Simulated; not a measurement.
**Alloy of SnO2 and TiO2 (15 of 24 Sn sites exchanged), 72 atoms**

How does this alloy cell relax, and what gap do PBEsol and HSE06 give?

Program: an electronic-structure code, PAW, plane waves. These are calculated values, not measurements.

## (1) The system as built

72 atoms (15 Ti, 9 Sn, 48 O); a = 9.318 Å, b = 9.318 Å, c = 9.128 Å, α = 90.00°, β = 90.00°, γ = 90.00°. All atoms were shaken off their sites by about 0.02 Å along each axis.

The runs, in order: (2) PBEsol cell relaxation at the single k point (¼, ¼, ¼), on 7 threads of Arm Neoverse-V2; (3) HSE06 single point at the Γ point alone, on 7 threads of Arm Neoverse-V2.

## (2) Relaxing cell and atoms with PBEsol

File in.yaml:

```yaml
crystal:
  lattice:
    - [9.317828, 0.000000, 0.000000]
    - [0.000000, 9.317828, 0.000000]
    - [0.000000, 0.000000, 9.128095]
  atoms:
    - { symbol: Ti, position: [0.998970, 0.003664, 0.000821] }
    - { symbol: Ti, position: [0.000502, 0.997235, 0.332722] }
    - { symbol: Ti, position: [0.998137, 0.499667, 0.996547] }
    - { symbol: Ti, position: [0.003865, 0.499309, 0.330601] }
    - { symbol: Ti, position: [0.500140, 0.004309, 0.001033] }
    - { symbol: Ti, position: [0.499313, 0.999517, 0.667183] }
    - { symbol: Ti, position: [0.502150, 0.500335, 0.333115] }
    - { symbol: Ti, position: [0.498016, 0.504187, 0.666556] }
    - { symbol: Ti, position: [0.251551, 0.248163, 0.500715] }
    - { symbol: Ti, position: [0.250431, 0.751213, 0.500769] }
    - { symbol: Ti, position: [0.248964, 0.748009, 0.836692] }
    - { symbol: Ti, position: [0.745759, 0.249911, 0.167489] }
    - { symbol: Ti, position: [0.748122, 0.248620, 0.498281] }
    - { symbol: Ti, position: [0.749428, 0.749041, 0.166893] }
    - { symbol: Ti, position: [0.749169, 0.751564, 0.501272] }
    - { symbol: Sn, position: [0.000303, 0.997461, 0.666667] }
    - { symbol: Sn, position: [0.000518, 0.497538, 0.669839] }
    - { symbol: Sn, position: [0.496131, 0.001753, 0.337645] }
    - { symbol: Sn, position: [0.499442, 0.496092, 0.002709] }
    - { symbol: Sn, position: [0.245655, 0.252060, 0.163185] }
    - { symbol: Sn, position: [0.249916, 0.250254, 0.833802] }
    - { symbol: Sn, position: [0.246874, 0.750511, 0.168134] }
    - { symbol: Sn, position: [0.749769, 0.249955, 0.831235] }
    - { symbol: Sn, position: [0.751844, 0.753060, 0.832914] }
    - { symbol: O, position: [0.153982, 0.149267, 0.997163] }
    - { symbol: O, position: [0.149715, 0.149091, 0.331040] }
    - { symbol: O, position: [0.153796, 0.154435, 0.665402] }
    - { symbol: O, position: [0.153915, 0.650608, 0.001993] }
    - { symbol: O, position: [0.152494, 0.652446, 0.334669] }
    - { symbol: O, position: [0.154984, 0.650672, 0.667070] }
    - { symbol: O, position: [0.653952, 0.155695, 0.000023] }
    - { symbol: O, position: [0.655210, 0.153443, 0.334980] }
    - { symbol: O, position: [0.651863, 0.154065, 0.665671] }
    - { symbol: O, position: [0.653546, 0.655113, 0.996462] }
    - { symbol: O, position: [0.652980, 0.652514, 0.330692] }
    - { symbol: O, position: [0.654528, 0.651942, 0.668614] }
    - { symbol: O, position: [0.348215, 0.346384, 0.999875] }
    - { symbol: O, position: [0.347460, 0.349752, 0.331572] }
    - { symbol: O, position: [0.347917, 0.344287, 0.665880] }
    - { symbol: O, position: [0.347059, 0.845307, 0.998853] }
    - { symbol: O, position: [0.348235, 0.843118, 0.338563] }
    - { symbol: O, position: [0.346415, 0.848103, 0.667637] }
    - { symbol: O, position: [0.845355, 0.348229, 0.000836] }
    - { symbol: O, position: [0.848625, 0.346291, 0.337182] }
    - { symbol: O, position: [0.842192, 0.350967, 0.667107] }
    - { symbol: O, position: [0.845803, 0.849012, 0.997743] }
    - { symbol: O, position: [0.848478, 0.843068, 0.334795] }
    - { symbol: O, position: [0.850181, 0.846360, 0.669682] }
    - { symbol: O, position: [0.099666, 0.400327, 0.168050] }
    - { symbol: O, position: [0.096619, 0.401649, 0.495765] }
    - { symbol: O, position: [0.098932, 0.398887, 0.835404] }
    - { symbol: O, position: [0.096927, 0.903046, 0.168237] }
    - { symbol: O, position: [0.098288, 0.901360, 0.500772] }
    - { symbol: O, position: [0.099445, 0.904212, 0.828702] }
    - { symbol: O, position: [0.598925, 0.404955, 0.167880] }
    - { symbol: O, position: [0.597712, 0.401186, 0.498852] }
    - { symbol: O, position: [0.600037, 0.400056, 0.832507] }
    - { symbol: O, position: [0.597342, 0.903221, 0.168130] }
    - { symbol: O, position: [0.597461, 0.902453, 0.501237] }
    - { symbol: O, position: [0.595817, 0.903481, 0.834997] }
    - { symbol: O, position: [0.402258, 0.098793, 0.167120] }
    - { symbol: O, position: [0.401720, 0.098405, 0.498520] }
    - { symbol: O, position: [0.401627, 0.099345, 0.830858] }
    - { symbol: O, position: [0.407511, 0.596017, 0.169891] }
    - { symbol: O, position: [0.405285, 0.598201, 0.501825] }
    - { symbol: O, position: [0.402976, 0.598382, 0.834252] }
    - { symbol: O, position: [0.898151, 0.094002, 0.169489] }
    - { symbol: O, position: [0.901390, 0.095345, 0.496051] }
    - { symbol: O, position: [0.904381, 0.097266, 0.835128] }
    - { symbol: O, position: [0.904814, 0.596482, 0.167580] }
    - { symbol: O, position: [0.903842, 0.599371, 0.498810] }
    - { symbol: O, position: [0.902224, 0.596391, 0.830634] }
  symmetry: { detect: false }
kpoints:
  mp_grid: { grid: [1, 1, 1], shift: [0.25, 0.25, 0.25] }
hamiltonian:
  xc: pbesol
scf:
  occupations: { method: fermi_dirac, width: 0.01 }
relax:
  f_tol: 0.03
  max_steps: 80
  escape_saddle: false
  adjacent_minimum: "off"
  cell: { fix: [alpha, beta, gamma] }
output:
  forces: true
  eigenvalues: true
  populations: true
```

The log of this run was not kept. Its report gave:

```csv
item,value
plane waves,15583
k points,1
bands,369
electrons,594
SCF iterations of the last step,6
free energy (eV),-117638.7989
E at zero smearing (eV),-117638.7989
Fermi energy (eV),10.061
largest force (eV/Å),0.039 on atom 12
pressure (GPa),0.04
```

Wall time 1.9 min (7 threads of Arm Neoverse-V2, shared host); peak memory 2 GiB.

Recorded steps of the relaxation (solves on a freshly chosen basis count as rows, and their energies jump a little):

```csv
accepted step,energy change (eV),largest force component (eV/Å),SCF cycles,pressure (GPa)
1,0.000,2.368,12,2.11
2,-3.328,0.724,9,-0.89
3,-3.491,0.616,9,-0.34
4,-3.826,0.244,8,1.10
5,-3.918,0.119,8,0.13
6,-3.925,0.058,8,-0.03
7,-3.926,0.029,7,-0.01
8,-3.952,0.029,6,0.04
```

Largest shifts, less the median shift:

```csv
atom,shift (Å),dx,dy,dz
Ti2,0.146,-0.011,0.144,-0.024
O45,0.145,0.061,-0.097,-0.088
Ti10,0.145,-0.045,0.103,0.092
Ti7,0.143,-0.033,0.009,0.139
Ti12,0.142,-0.002,0.137,0.038
O54,0.141,0.006,-0.050,0.131
Ti3,0.140,0.031,0.073,0.115
Ti6,0.139,0.085,0.109,-0.015
```

|  | before | after | change |
| --- | --- | --- | --- |
| a (Å) | 9.318 | 9.325 | +0.08 % |
| b (Å) | 9.318 | 9.341 | +0.25 % |
| c (Å) | 9.128 | 9.149 | +0.23 % |
| volume (Å³/atom) | 11.007 | 11.068 | +0.56 % |

Bonds in the relaxed cell, counted within a distance cut:

```csv
pair,count,mean (Å),spread (Å),least,most
O–Sn,54,2.059,0.018,2.022,2.091
O–Ti,90,1.970,0.072,1.861,2.166
```

At the single k point (¼, ¼, ¼) the filled levels end at 8.913 eV and the empty ones begin at 11.210 eV, a spacing of 2.30 eV.

## (3) HSE06 single point

File in.yaml:

```yaml
crystal:
  lattice:
    - [9.325056, 0.000000, 0.000000]
    - [0.000000, 9.340695, 0.000000]
    - [0.000000, 0.000000, 9.149274]
  atoms:
    - { symbol: Ti, position: [0.996062, 0.997309, 0.010076] }
    - { symbol: Ti, position: [0.999398, 0.011767, 0.328867] }
    - { symbol: Ti, position: [0.001625, 0.506594, 0.007881] }
    - { symbol: Ti, position: [0.005351, 0.512925, 0.328750] }
    - { symbol: Ti, position: [0.504537, 0.002035, 0.993070] }
    - { symbol: Ti, position: [0.508539, 0.010274, 0.664235] }
    - { symbol: Ti, position: [0.498781, 0.500432, 0.347015] }
    - { symbol: Ti, position: [0.502298, 0.509721, 0.662866] }
    - { symbol: Ti, position: [0.253147, 0.260416, 0.502759] }
    - { symbol: Ti, position: [0.245723, 0.761315, 0.509485] }
    - { symbol: Ti, position: [0.251911, 0.758259, 0.829778] }
    - { symbol: Ti, position: [0.745625, 0.263666, 0.170333] }
    - { symbol: Ti, position: [0.754791, 0.253656, 0.488142] }
    - { symbol: Ti, position: [0.746040, 0.757656, 0.172907] }
    - { symbol: Ti, position: [0.749773, 0.748973, 0.489294] }
    - { symbol: Sn, position: [0.999457, 0.996493, 0.665268] }
    - { symbol: Sn, position: [0.000909, 0.498835, 0.663115] }
    - { symbol: Sn, position: [0.501161, 0.999035, 0.335875] }
    - { symbol: Sn, position: [0.500117, 0.501897, 0.000747] }
    - { symbol: Sn, position: [0.247921, 0.246266, 0.170401] }
    - { symbol: Sn, position: [0.247145, 0.248089, 0.831518] }
    - { symbol: Sn, position: [0.250910, 0.749078, 0.166618] }
    - { symbol: Sn, position: [0.750463, 0.248953, 0.835019] }
    - { symbol: Sn, position: [0.750520, 0.748778, 0.833543] }
    - { symbol: O, position: [0.146163, 0.144468, 0.001110] }
    - { symbol: O, position: [0.150297, 0.146433, 0.342603] }
    - { symbol: O, position: [0.150411, 0.153654, 0.656867] }
    - { symbol: O, position: [0.152207, 0.647307, 0.993164] }
    - { symbol: O, position: [0.149883, 0.649855, 0.341746] }
    - { symbol: O, position: [0.155002, 0.657017, 0.665412] }
    - { symbol: O, position: [0.648022, 0.150011, 0.009858] }
    - { symbol: O, position: [0.655963, 0.154881, 0.333545] }
    - { symbol: O, position: [0.652492, 0.148187, 0.657675] }
    - { symbol: O, position: [0.655228, 0.652946, 0.009826] }
    - { symbol: O, position: [0.652212, 0.653504, 0.331839] }
    - { symbol: O, position: [0.651705, 0.647731, 0.657468] }
    - { symbol: O, position: [0.349154, 0.345553, 0.000974] }
    - { symbol: O, position: [0.354604, 0.342463, 0.341713] }
    - { symbol: O, position: [0.345671, 0.352323, 0.657997] }
    - { symbol: O, position: [0.354024, 0.843121, 0.990821] }
    - { symbol: O, position: [0.347944, 0.843085, 0.343058] }
    - { symbol: O, position: [0.342590, 0.848077, 0.666464] }
    - { symbol: O, position: [0.845516, 0.349944, 0.011982] }
    - { symbol: O, position: [0.846088, 0.345556, 0.332777] }
    - { symbol: O, position: [0.848872, 0.339680, 0.656154] }
    - { symbol: O, position: [0.850440, 0.847032, 0.010354] }
    - { symbol: O, position: [0.842056, 0.847107, 0.333294] }
    - { symbol: O, position: [0.850270, 0.838124, 0.657153] }
    - { symbol: O, position: [0.094465, 0.406652, 0.168356] }
    - { symbol: O, position: [0.101008, 0.399857, 0.487642] }
    - { symbol: O, position: [0.090963, 0.400299, 0.841497] }
    - { symbol: O, position: [0.093455, 0.904266, 0.169421] }
    - { symbol: O, position: [0.098522, 0.896903, 0.490109] }
    - { symbol: O, position: [0.100196, 0.897933, 0.841743] }
    - { symbol: O, position: [0.599195, 0.399203, 0.176935] }
    - { symbol: O, position: [0.599095, 0.403369, 0.498235] }
    - { symbol: O, position: [0.595228, 0.402762, 0.823816] }
    - { symbol: O, position: [0.599171, 0.897646, 0.160190] }
    - { symbol: O, position: [0.600042, 0.896501, 0.510020] }
    - { symbol: O, position: [0.597285, 0.907377, 0.832376] }
    - { symbol: O, position: [0.399938, 0.087329, 0.158757] }
    - { symbol: O, position: [0.401273, 0.098392, 0.511161] }
    - { symbol: O, position: [0.408490, 0.094087, 0.832176] }
    - { symbol: O, position: [0.401561, 0.590617, 0.178742] }
    - { symbol: O, position: [0.404572, 0.595705, 0.498722] }
    - { symbol: O, position: [0.402706, 0.600072, 0.821949] }
    - { symbol: O, position: [0.905154, 0.095615, 0.168427] }
    - { symbol: O, position: [0.897653, 0.095808, 0.489349] }
    - { symbol: O, position: [0.900534, 0.089618, 0.842016] }
    - { symbol: O, position: [0.907170, 0.599098, 0.168101] }
    - { symbol: O, position: [0.897856, 0.596360, 0.489128] }
    - { symbol: O, position: [0.900669, 0.590478, 0.840731] }
kpoints:
  mp_grid: { grid: [1, 1, 1] }
hamiltonian:
  xc: hse06
scf:
  occupations: { method: fermi_dirac, width: 0.01 }
output:
  forces: true
  eigenvalues: true
  populations: true
  eigenstates: { kpoints: [[0, 0, 0]], e_range: [-6.0, 6.0], localisation: true }
```

From the report of the run (the log itself wasn't saved):

```csv
item,value
plane waves,15583
k points,1
bands,369
electrons,594
SCF iterations,24
outer exchange loops,3
free energy (eV),-119031.2548
E at zero smearing (eV),-119031.2548
Fermi energy (eV),9.954
largest force (eV/Å),0.284 on atom 39
```

Run time: 5.3 min. Hardware: 7 threads of Arm Neoverse-V2, shared host; peak memory 5.5 GiB.

Top filled level 8.124 eV, lowest empty level 11.785 eV: 3.66 eV apart at the Γ point alone.

Frontier states and how far they spread:

```csv
level (eV),spin,filling,atoms sharing it,main element,its share,largest atom
0.00,both,2.00,45.0,O,0.99,–
3.66,both,0.00,23.3,Ti,0.67,Ti5 (0.10)
3.88,both,0.00,20.5,Ti,0.73,–
3.94,both,0.00,17.7,Ti,0.72,Ti13 (0.13)
3.96,both,0.00,14.1,Ti,0.75,Ti7 (0.17)
4.02,both,0.00,15.7,Ti,0.80,Ti15 (0.12)
4.05,both,0.00,14.9,Ti,0.72,Ti1 (0.15)
4.11,both,0.00,12.3,Ti,0.81,Ti10 (0.17)
```

On these atoms HSE06 leaves forces up to 0.28 eV/Å (on O39), as they were relaxed at another level of theory (and may have been on other k points).

## (4) Summary of results

| level | time | k points | top filled to lowest empty (eV) |
| --- | --- | --- | --- |
| PBEsol, relaxation | 1.9 min (7 CPU threads) | (¼, ¼, ¼) | 2.30 |
| HSE06 | 5.3 min (7 CPU threads) | Γ | 3.66 |

| quantity | value |
| --- | --- |
| relaxation | 8 recorded steps, 3.95 eV gained |
| largest shift | 0.15 Å (Ti2 and others alike) |
| relaxed cell | a = 9.325 Å, b = 9.341 Å, c = 9.149 Å, α = 90.00°, β = 90.00°, γ = 90.00° |
| mean bonds | O–Sn 2.059, O–Ti 1.970 Å |

Relaxation gains 3.95 eV, with shifts up to 0.15 Å (Ti2 and others alike), while the volume changes by +0.6 %. The mean lengths of the listed bonds run from O–Ti 1.97 Å to O–Sn 2.06 Å. The relaxation ran on other k points, so part of any difference from the later rows can come from the mesh. With one k point the spacing samples only the states that fold onto it, so it can exceed the gap over the zone.
